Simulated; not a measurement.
This script makes the interaction energy of a dimer with the counterpoise correction of CH₄BF, SMILES BCF with the program through its Python package.

Script `run_dimer.py`:
```python
'''Interaction energy of two CH4BF molecules, with the counterpoise correction.'''

import dft as az

params = {
    'basis_set': 'cc-pVDZ',
    'method': 'mp2',
}

FIRST = [
    ('B', (-0.7017, 0.0983, -0.5046)),
    ('C', (0.5424, -0.0447, 0.3784)),
    ('F', (0.5606, -1.331, 0.8568)),
    ('H', (-1.4265, -0.7449, -0.6792)),
    ('H', (-0.9664, 1.178, -1.046)),
    ('H', (0.5148, 0.6899, 1.2248)),
    ('H', (1.4765, 0.1544, -0.2305)),
]
SECOND = [
    ('B', (3.7234, -2.5257, 0.7581)),
    ('C', (3.8322, -2.402, 2.2815)),
    ('F', (4.8996, -1.5825, 2.5515)),
    ('H', (4.4316, -2.0098, 0.0516)),
    ('H', (2.8474, -3.2329, 0.2467)),
    ('H', (3.9799, -3.4088, 2.7518)),
    ('H', (2.8826, -1.9517, 2.7039)),
]

def energy(atoms, ghosts=()):
    molecule = az.Crystal.molecule()
    for symbol, xyz in atoms:
        molecule = molecule.atom(symbol, xyz)
    calc = (
        molecule.calculation()
        .basis(gaussian=params['basis_set'])
        .correlation(params['method'])
    )
    deck = calc.input()
    if ghosts:
        deck = deck.set(az.key.basis.gaussian.ghost_atoms, [{'symbol': s, 'position_ang': list(xyz)} for s, xyz in ghosts])
    return az.Session.from_dict(deck).plan().execute().report['free_energy_ev']

# ghost atoms carry the functions of the partner
both = energy(FIRST + SECOND)
alone = energy(FIRST) + energy(SECOND)
ghosted = energy(FIRST, SECOND) + energy(SECOND, FIRST)
print(f'dimer {both:.6f} eV')
print(f'interaction, uncorrected   {23.060548 * (both - alone):8.3f} kcal/mol')
print(f'interaction, counterpoise  {23.060548 * (both - ghosted):8.3f} kcal/mol')
print(f'basis-set superposition    {23.060548 * (alone - ghosted):8.3f} kcal/mol')
```

How large is the interaction at this pose, and how much of it is basis-set superposition?

Uncorrected it is -2.516 kcal/mol, with the counterpoise correction -0.691 kcal/mol; the difference, 1.825 kcal/mol, is the superposition error.

What the script printed:

```console
$ python run_dimer.py
dimer -8963.180704 eV
interaction, uncorrected     -2.516 kcal/mol
interaction, counterpoise    -0.691 kcal/mol
basis-set superposition       1.826 kcal/mol
```

What to keep in mind:
- Total energies depend on the basis set; only differences at equal settings carry meaning.
- The dimer is a generated trial pose of unrelaxed monomers, not a minimum, so the figure is no binding energy, and the basis set is small.
- Finished in 5.8 s on 1 thread of Arm Neoverse V1 (shared host), peak memory 0.26 GiB.
